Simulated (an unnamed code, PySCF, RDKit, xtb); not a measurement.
# Which structure has the formula C2H4BBr?, part 2 of 2

Given the formula C2H4BBr and nothing else, which arrangement of the atoms is the most stable in the gas at 298.15 K, and what are its properties?

xtb, the unnamed code and PySCF; isolated molecules. The steps go on from the part before.

## (11) Putting it together

Energies in kcal/mol from c069a; G adds the thermal terms to the CCSD(T)/def2-TZVP energy. The columns left of the relaxed level are at the tight-binding geometries.

| label | SMILES | spin | GFN2-xTB | HF/STO-3G | r2SCAN-D4/def2-SVP | B3LYP/6-31G* | HF/def2-TZVP | MP2/def2-TZVP | CCSD(T)/def2-TZVP | G | share at equilibrium | T1 |
| --- | --- | --- | --- | --- | --- | --- | --- | --- | --- | --- | --- | --- |
| c069a | C=CBBr | singlet | 0.0 | 0.0 | 0.0 | 0.0 | 0.0 | 0.0 | 0.0 | 0.0 | 88.1 % | 0.011 |
| c517b | C=CBBr | singlet | -0.3 | 0.4 | 0.9 | 1.5 | 1.6 | 1.3 | 1.3 | 1.2 | 11.9 % | 0.011 |
| c782a | BrB1CC1 | singlet | 13.5 | 4.1 | 10.6 | 17.5 | 20.9 | 14.3 | 16.4 | 17.3 | < 0.1 % | 0.010 |

Lowest found: c069a, `C=CBBr`, a singlet of point group Cs. Bond lengths: C1–C2 1.347 Å, C1–B3 1.532 Å, B3–Br4 1.935 Å, B3–H5 1.191 Å, C1–H6 1.090 Å, C2–H7 1.089 Å, C2–H8 1.088 Å. Angles: C2–C1–B3 120.0°, C1–B3–Br4 121.0°, C1–C2–H7 122.8°, C1–C2–H8 121.3°, C2–C1–H6 118.5°, B3–C1–H6 121.4°, C1–B3–H5 122.9°, Br4–B3–H5 116.1°, H7–C2–H8 116.0°.

```xyz
8

C    -0.5183   -0.1962    0.7760
C     0.6145   -0.6840    0.2339
B    -0.4941    1.1347    1.5347
Br   -2.1044    1.8610    2.3242
H     0.4964    1.7800    1.6759
H    -1.4393   -0.7678    0.6606
H     0.6486   -1.6245   -0.3141
H     1.5585   -0.1499    0.3223
```

## (12) Density, orbitals and dipole (PBE0/def2-TZVPD)

input.yaml

```yaml
basis:
  gaussian: {orbitals: def2-TZVPD}
crystal:
  periodic: [false, false, false]
  atoms:
    - symbol: C
      position_ang: [-0.518331, -0.196172, 0.775982]
    - symbol: C
      position_ang: [0.614485, -0.684039, 0.233860]
    - symbol: B
      position_ang: [-0.494121, 1.134680, 1.534680]
    - symbol: Br
      position_ang: [-2.104351, 1.860969, 2.324199]
    - symbol: H
      position_ang: [0.496417, 1.779957, 1.675916]
    - symbol: H
      position_ang: [-1.439267, -0.767769, 0.660558]
    - symbol: H
      position_ang: [0.648580, -1.624480, -0.314101]
    - symbol: H
      position_ang: [1.558487, -0.149884, 0.322318]
total_charge: 0
hamiltonian: {xc: pbe0}
output: {forces: true, orbitals: {seedname: orbitals}}
```

Started as:

```sh
$ dft run input.yaml --threads 2 --pin off --max-ram 4350MiB --events-out events.jsonl --progress --plain --runs-dir runs
```

What it wrote, cut to the lines that bear on the results:

```text
Warning: RAYON_NUM_THREADS=2 ignored (pool sized by the plan → 2); use --threads N
Functional definition: PBE0
  name "PBE0"
[...]
1189 factors; their error is unknown
[...]
mean field -72851.25312884 eV, -2677.2341721319 hartree, gradient 5.5e-5 eV, S^2 0.000000; 0 other end points of the search recorded, 0 dependent functions left out
[...]
reference -72851.25317004 eV, -2677.2341736460 hartree; 28, 28 occupied and 176, 176 virtual orbitals, 1189 factors
Total energy: -72851.25317004 eV, -2677.2341736460 hartree
Atom 0 at    -0.518331    -0.196172     0.775982 Å, force     0.318255    -0.136712    -0.152321 eV/Å
Atom 1 at     0.614485    -0.684039     0.233860 Å, force    -0.309116     0.148306     0.156633 eV/Å
Atom 2 at    -0.494121     1.134680     1.534680 Å, force    -0.297573     0.020484     0.079784 eV/Å
Atom 3 at    -2.104351     1.860969     2.324199 Å, force     0.329514    -0.168697    -0.172932 eV/Å
Atom 4 at     0.496417     1.779957     1.675916 Å, force     0.017800     0.010847     0.002522 eV/Å
Atom 5 at    -1.439267    -0.767769     0.660558 Å, force     0.073883     0.050435     0.012280 eV/Å
Atom 6 at     0.648580    -1.624480    -0.314101 Å, force    -0.047900     0.073641     0.053271 eV/Å
Atom 7 at     1.558487    -0.149884     0.322318 Å, force    -0.084863     0.001696     0.020763 eV/Å
Dipole moment:     0.266202    -0.299002    -0.233277 e Å
```

Wall time 6 s (2 threads of Arm Neoverse V1, shared host).

## (13) Frequencies after a tight-binding relaxation (GFN2-xTB)

start.xyz

```xyz
8
c069a
C     -0.518331    -0.196172     0.775982
C      0.614485    -0.684039     0.233860
B     -0.494121     1.134680     1.534680
Br    -2.104351     1.860969     2.324199
H      0.496417     1.779957     1.675916
H     -1.439267    -0.767769     0.660558
H      0.648580    -1.624480    -0.314101
H      1.558487    -0.149884     0.322318
```

Started as:

```sh
$ xtb start.xyz --gfn 2 --ohess tight
```

What it wrote, cut to the lines that bear on the results:

```text
* xtb version 6.7.1
[...]
          :  # basis functions                  26          :
[...]
          :  # electrons                        22          :
[...]
          :  Hamiltonian                  GFN2-xTB          :
[...]
          :  net charge                          0          :
          :  unpaired electrons                  0          :
[...]
   *** convergence criteria satisfied after 14 iterations ***
[...]
   *** GEOMETRY OPTIMIZATION CONVERGED AFTER 10 ITERATIONS ***
[...]
   *** convergence criteria satisfied after 3 iterations ***
[...]
         ::                     SUMMARY                     ::
         :::::::::::::::::::::::::::::::::::::::::::::::::::::
         :: total energy             -11.630195973173 Eh    ::
         :: gradient norm              0.000086073597 Eh/a0 ::
         :: HOMO-LUMO gap              2.889650186184 eV    ::
         ::.................................................::
         :: SCC energy               -11.768631536013 Eh    ::
         :: -> isotropic ES            0.027069023279 Eh    ::
         :: -> anisotropic ES         -0.000163183338 Eh    ::
         :: -> anisotropic XC         -0.006280864433 Eh    ::
         :: -> dispersion             -0.004108045604 Eh    ::
         :: repulsion energy           0.138435562840 Eh    ::
         :: add. restraining           0.000000000000 Eh    ::
         :: total charge              -0.000000000000 e     ::
         :::::::::::::::::::::::::::::::::::::::::::::::::::::
[...]
        11        2.0000           -0.4087808             -11.1235 (HOMO)
        12                         -0.3025880              -8.2338 (LUMO)
[...]
     #   Z          covCN         q      C6AA      α(0)
     1   6          2.841    -0.111    30.804     9.096
     2   6          2.836    -0.059    29.448     8.893
     3   5          2.694     0.311    16.934     6.908
     4  35          0.882    -0.187   190.104    22.230
     5   1          0.938    -0.095     5.382     3.627
     6   1          0.925     0.044     2.392     2.419
     7   1          0.926     0.051     2.313     2.378
     8   1          0.926     0.046     2.364     2.405
[...]
          | TOTAL ENERGY              -11.630195973254 Eh   |
          | TOTAL ENTHALPY            -11.569821891304 Eh   |
          | TOTAL FREE ENERGY         -11.605230917671 Eh   |
          | GRADIENT NORM               0.000085525914 Eh/α |
[...]
```

## (14) Electronic excitations (TD-B3LYP/def2-SVPD)

An in-house driver calls PySCF's response routines at TD-B3LYP/def2-SVPD; it has no typed input.

What it wrote:

```text
coarse grid: 32760 points
cycle   1  E = -2677.2658890187  dE = -8.626e-01  |g| = 2.922e-01  |ddm| = 4.348e+00
cycle   2  E = -2677.2609522750  dE =  4.937e-03  |g| = 3.131e-01  |ddm| = 7.255e-01
cycle   3  E = -2677.2866458867  dE = -2.569e-02  |g| = 6.385e-02  |ddm| = 4.166e-01
cycle   4  E = -2677.2874608403  dE = -8.150e-04  |g| = 3.038e-02  |ddm| = 1.035e-01
cycle   5  E = -2677.2877159146  dE = -2.551e-04  |g| = 5.907e-03  |ddm| = 4.206e-02
cycle   6  E = -2677.2877260693  dE = -1.015e-05  |g| = 1.398e-03  |ddm| = 9.516e-03
cycle   7  E = -2677.2877265107  dE = -4.415e-07  |g| = 2.798e-04  |ddm| = 2.322e-03
final grid: 68192 points
cycle   8  E = -2677.2877080825  dE = -3.155e-09  |g| = 3.734e-04  |ddm| = 3.800e-03
cycle   9  E = -2677.2877080474  dE =  3.518e-08  |g| = 5.228e-04  |ddm| = 1.206e-03
cycle  10  E = -2677.2877081161  dE = -6.874e-08  |g| = 1.896e-05  |ddm| = 6.920e-04
cycle  11  E = -2677.2877081162  dE = -9.049e-11  |g| = 6.003e-06  |ddm| = 2.765e-05
converged SCF energy = -2677.2877081162

Static polarisability (au): isotropic 65.135, principal 44.435 54.659 96.311

Singlet excitations
state   eV       nm        f      main configurations
  1   4.1871    296.1   0.00026   H->L 0.99
  2   5.3481    231.8   0.35130   H-1->L 0.90
  3   5.9868    207.1   0.00032   H-3->L 0.77, H-4->L 0.23
  4   6.0915    203.5   0.00000   H-4->L 0.77, H-3->L 0.23
  5   6.1720    200.9   0.09604   H-2->L 0.88
  6   7.1970    172.3   0.00029   H->L+2 0.98
  7   7.2830    170.2   0.05263   H->L+1 0.68, H->L+3 0.31
  8   7.5252    164.8   0.00951   H->L+3 0.62, H->L+1 0.30

Triplet excitations (Tamm-Dancoff, eV): 3.5710 3.9905 4.8263
```

The roots found:

| excited state | energy (eV) | strength |
| --- | --- | --- |
| 1 | 4.187 | 0.0003 |
| 2 | 5.348 | 0.3513 |
| 3 | 5.987 | 0.0003 |
| 4 | 6.091 | 0.0000 |
| 5 | 6.172 | 0.0960 |
| 6 | 7.197 | 0.0003 |
| 7 | 7.283 | 0.0526 |
| 8 | 7.525 | 0.0095 |

## (15) NMR shieldings (GIAO PBE0/pcSseg-1)

An in-house driver calls PySCF's response routines at GIAO PBE0/pcSseg-1; it has no typed input.

What it wrote:

```text
coarse grid: 32760 points
cycle   1  E = -2676.8853157468  dE = -9.610e-01  |g| = 7.162e-01  |ddm| = 2.553e+00
cycle   2  E = -2676.8883651492  dE = -3.049e-03  |g| = 4.121e-01  |ddm| = 4.398e-01
cycle   3  E = -2676.9051925159  dE = -1.683e-02  |g| = 1.486e-01  |ddm| = 3.287e-01
cycle   4  E = -2676.9098317711  dE = -4.639e-03  |g| = 4.909e-02  |ddm| = 1.390e-01
cycle   5  E = -2676.9104280166  dE = -5.962e-04  |g| = 1.143e-02  |ddm| = 4.158e-02
cycle   6  E = -2676.9104668333  dE = -3.882e-05  |g| = 1.163e-03  |ddm| = 1.100e-02
cycle   7  E = -2676.9104671260  dE = -2.927e-07  |g| = 6.050e-04  |ddm| = 1.746e-03
final grid: 68192 points
cycle   8  E = -2676.9104709676  dE =  5.290e-08  |g| = 7.513e-04  |ddm| = 1.473e-03
cycle   9  E = -2676.9104708444  dE =  1.232e-07  |g| = 9.977e-04  |ddm| = 1.784e-03
cycle  10  E = -2676.9104711449  dE = -3.005e-07  |g| = 9.165e-05  |ddm| = 1.049e-03
cycle  11  E = -2676.9104711463  dE = -1.397e-09  |g| = 1.822e-05  |ddm| = 6.609e-05
cycle  12  E = -2676.9104711464  dE = -8.640e-11  |g| = 2.018e-06  |ddm| = 1.627e-05
converged SCF energy = -2676.9104711464

GIAO shielding tensors (ppm)
atom      isotropic    diamagn.    paramagn.     s11        s22        s33       span
  0 C       32.570     257.257    -224.686    -87.543     19.991    165.263    252.805
  1 C       22.750     255.246    -232.497   -100.256     10.396    158.109    258.365
  2 B       29.457     190.059    -160.602     -8.776     -3.130    100.277    109.053
  3 Br    2056.954    3123.530   -1066.576   1320.651   2114.238   2735.973   1415.322
  4 H       24.331      27.951      -3.621     20.464     23.526     29.001      8.536
  5 H       24.332      31.219      -6.887     19.815     23.649     29.531      9.716
  6 H       24.300      30.123      -5.823     21.051     24.380     27.470      6.419
  7 H       24.667      30.837      -6.170     20.718     24.702     28.580      7.862
```

Isotropic shieldings (absolute, not shifts; non-relativistic, which misses 10 ppm and more beside bromine and heavier atoms):

| atoms | shielding (ppm) |
| --- | --- |
| C1 | 32.6 |
| C2 | 22.7 |
| B3 | 29.5 |
| Br4 | 2057.0 |
| H5 | 24.33 |
| H6 | 24.33 |
| H7 | 24.30 |
| H8 | 24.67 |

## (16) The cation at the same geometry (PBE0/def2-TZVPD)

input.yaml

```yaml
crystal:
  periodic: [false, false, false]
  atoms:
    - {symbol: C, position_ang: [-0.518331, -0.196172, 0.775982]}
    - {symbol: C, position_ang: [0.614485, -0.684039, 0.233860]}
    - {symbol: B, position_ang: [-0.494121, 1.134680, 1.534680]}
    - {symbol: Br, position_ang: [-2.104351, 1.860969, 2.324199]}
    - {symbol: H, position_ang: [0.496417, 1.779957, 1.675916]}
    - {symbol: H, position_ang: [-1.439267, -0.767769, 0.660558]}
    - {symbol: H, position_ang: [0.648580, -1.624480, -0.314101]}
    - {symbol: H, position_ang: [1.558487, -0.149884, 0.322318]}
basis:
  gaussian: {orbitals: def2-TZVPD}
total_charge: 1
magnetization: {spin_polarized: true, initial_magnetization: 1}
hamiltonian: {xc: pbe0}
```

Started as:

```sh
$ dft run input.yaml --threads 2 --pin off --max-ram 4350MiB --events-out events.jsonl --progress --plain --runs-dir runs
```

What it wrote:

```text
Warning: RAYON_NUM_THREADS=2 ignored (pool sized by the plan → 2); use --threads N
Functional definition: PBE0
  name "PBE0"
  parameter a = 0.25
  parameter kappa = 0.804
  parameter beta = 0.06672455060314922
  exchange = (1 - a)*pbe_x(kappa = kappa, mu = beta*pi^2/3) + a*exact_x
  correlation = pbe_c(beta = beta)
1189 factors; their error is unknown
mean field evaluation 1: about -72824.6909 eV, gradient 5.4e1 eV
mean field evaluation 2: about -72779.2595 eV, gradient 9.8e1 eV
mean field evaluation 4: about -72839.7691 eV, gradient 1.3e1 eV
mean field evaluation 8: about -72840.6760 eV, gradient 2.0e-1 eV
mean field evaluation 16: about -72840.9814 eV, gradient 9.4e-3 eV
mean field evaluation 32: about -72841.0180 eV, gradient 1.2e-5 eV
mean field -72841.01798579 eV, -2676.8580375627 hartree, gradient 1.2e-5 eV, S^2 0.760767; 4 other end points of the search recorded, 0 dependent functions left out
reference -72841.01801814 eV, -2676.8580387513 hartree; 28, 27 occupied and 176, 177 virtual orbitals, 1189 factors
Total energy: -72841.01801814 eV, -2676.8580387513 hartree
```

It took 42 s on 2 threads of Arm Neoverse V1, shared host; peak memory 0.89 GiB.

Difference from the parent: 10.24 eV.

## (17) The anion at the same geometry (PBE0/def2-TZVPD)

input.yaml, as its differences from that of step 16:

```diff
@@ -12,5 +12,11 @@
 basis:
-  gaussian: {orbitals: def2-TZVPD}
-total_charge: 1
-magnetization: {spin_polarized: true, initial_magnetization: 1}
-hamiltonian: {xc: pbe0}
+  gaussian:
+    orbitals: def2-TZVPD
+magnetization:
+  spin_polarized: true
+  initial_magnetization: 1
+scf:
+  lower_state_search: off
+hamiltonian:
+  xc: {name: PBE0}
+total_charge: -1
```

Started as:

```sh
$ dft run input.yaml --threads 2 --pin off --max-ram 4350MiB --events-out events.jsonl --progress --plain --runs-dir runs
```

What it wrote, cut to the lines that bear on the results:

```text
Warning: RAYON_NUM_THREADS=2 ignored (pool sized by the plan → 2); use --threads N
Functional definition: PBE0
  name "PBE0"
[...]
1189 factors; their error is unknown
[...]
mean field -72851.77387436 eV, -2677.2533091770 hartree, gradient 3.6e-6 eV, S^2 0.767637; 0 other end points of the search recorded, 0 dependent functions left out
reference -72851.77391827 eV, -2677.2533107904 hartree; 29, 28 occupied and 175, 176 virtual orbitals, 1189 factors
Total energy: -72851.77391827 eV, -2677.2533107904 hartree
Checks for a lower state left out: stability, starts, cluster_reference, orbital_swaps, neighbouring_geometries, increment
```

It took 6.3 s on 2 threads of Arm Neoverse V1, shared host; peak memory 0.55 GiB.

Parent less the species with the added electron: 0.52 eV.

## (18) The triplet at the same geometry (PBE0/def2-TZVPD)

input.yaml, as its differences from that of step 17:

```diff
@@ -12,11 +12,4 @@
 basis:
-  gaussian:
-    orbitals: def2-TZVPD
-magnetization:
-  spin_polarized: true
-  initial_magnetization: 1
-scf:
-  lower_state_search: off
-hamiltonian:
-  xc: {name: PBE0}
-total_charge: -1
+  gaussian: {orbitals: def2-TZVPD}
+hamiltonian: {xc: pbe0}
+magnetization: {spin_polarized: true, initial_magnetization: 2}
```

Started as:

```sh
$ dft run input.yaml --threads 2 --pin off --max-ram 4350MiB --events-out events.jsonl --progress --plain --runs-dir runs
```

What it wrote:

```text
Warning: RAYON_NUM_THREADS=2 ignored (pool sized by the plan → 2); use --threads N
Functional definition: PBE0
  name "PBE0"
  parameter a = 0.25
  parameter kappa = 0.804
  parameter beta = 0.06672455060314922
  exchange = (1 - a)*pbe_x(kappa = kappa, mu = beta*pi^2/3) + a*exact_x
  correlation = pbe_c(beta = beta)
1189 factors; their error is unknown
mean field evaluation 1: about -72831.0018 eV, gradient 5.2e1 eV
mean field evaluation 2: about -72703.9350 eV, gradient 1.3e2 eV
mean field evaluation 4: about -72847.1476 eV, gradient 6.8e0 eV
mean field evaluation 8: about -72847.4679 eV, gradient 1.2e-1 eV
mean field evaluation 16: about -72847.7745 eV, gradient 1.2e-3 eV
mean field evaluation 32: about -72847.6102 eV, gradient 1.2e0 eV
mean field -72847.77448545 eV, -2677.1063343454 hartree, gradient 3.1e-5 eV, S^2 2.007208; 2 other end points of the search recorded, 0 dependent functions left out
reference -72847.77452846 eV, -2677.1063359258 hartree; 29, 27 occupied and 175, 177 virtual orbitals, 1189 factors
Total energy: -72847.77452846 eV, -2677.1063359258 hartree
```

Wall time 13 s (2 threads of Arm Neoverse V1, shared host); peak memory 0.61 GiB.

It lies 3.48 eV above the singlet.

## (19) Results

The summary covers parts 1 to 2.

```
                                               quantity                                                                     value
                                 lowest structure found                                                       C=CBBr, singlet, Cs
                                          next finalist                                 C=CBBr, singlet, 1.2 kcal/mol higher in G
              share at equilibrium, among the finalists                                                                    88.1 %
                                                 funnel  63 starts, 41 minima at GFN2-xTB, 11 screening runs, 3 relaxed, 3 ranked
harmonic wavenumbers, lowest and highest (B3LYP/6-31G*)                                                         105 and 3232 cm⁻¹
                    rotational constants, same geometry                                              1.317, 0.05663, 0.05429 cm⁻¹
                        dipole moment (PBE0/def2-TZVPD)                                                                    2.23 D
                          HOMO energy (PBE0/def2-TZVPD)                                                                  -8.05 eV
                          LUMO energy (PBE0/def2-TZVPD)                                                                  -2.29 eV
                        HOMO–LUMO gap (PBE0/def2-TZVPD)                                                                   5.75 eV
                 lowest excitation (TD-B3LYP/def2-SVPD)                                                       4.19 eV (f = 0.000)
           strongest of the states computed, same level                                                       5.35 eV (f = 0.351)
    lowest triplet excitation, same level, Tamm-Dancoff                                                                   3.57 eV
                             vertical ionisation energy                                                                  10.24 eV
                             vertical electron affinity                                                                   0.52 eV
                          vertical triplet less singlet                                                                  +3.48 eV
```

What this shows: The lowest structure found is `C=CBBr`. The next finalist is drawn with the same bonds. At 1.2 kcal/mol the two aren't resolved. GFN2-xTB, HF/STO-3G, r2SCAN-D4/def2-SVP, B3LYP/6-31G*, HF/def2-TZVP and MP2/def2-TZVP already put its bonding pattern lowest among the structures in one piece. Lowest found is not proven lowest: the search is finite, and each finalist counts with one conformer. Patterns outside the rules of the enumeration were met only by chance. The lowest isomer need not be the one that is made and kept in a bottle, which depends on barriers.
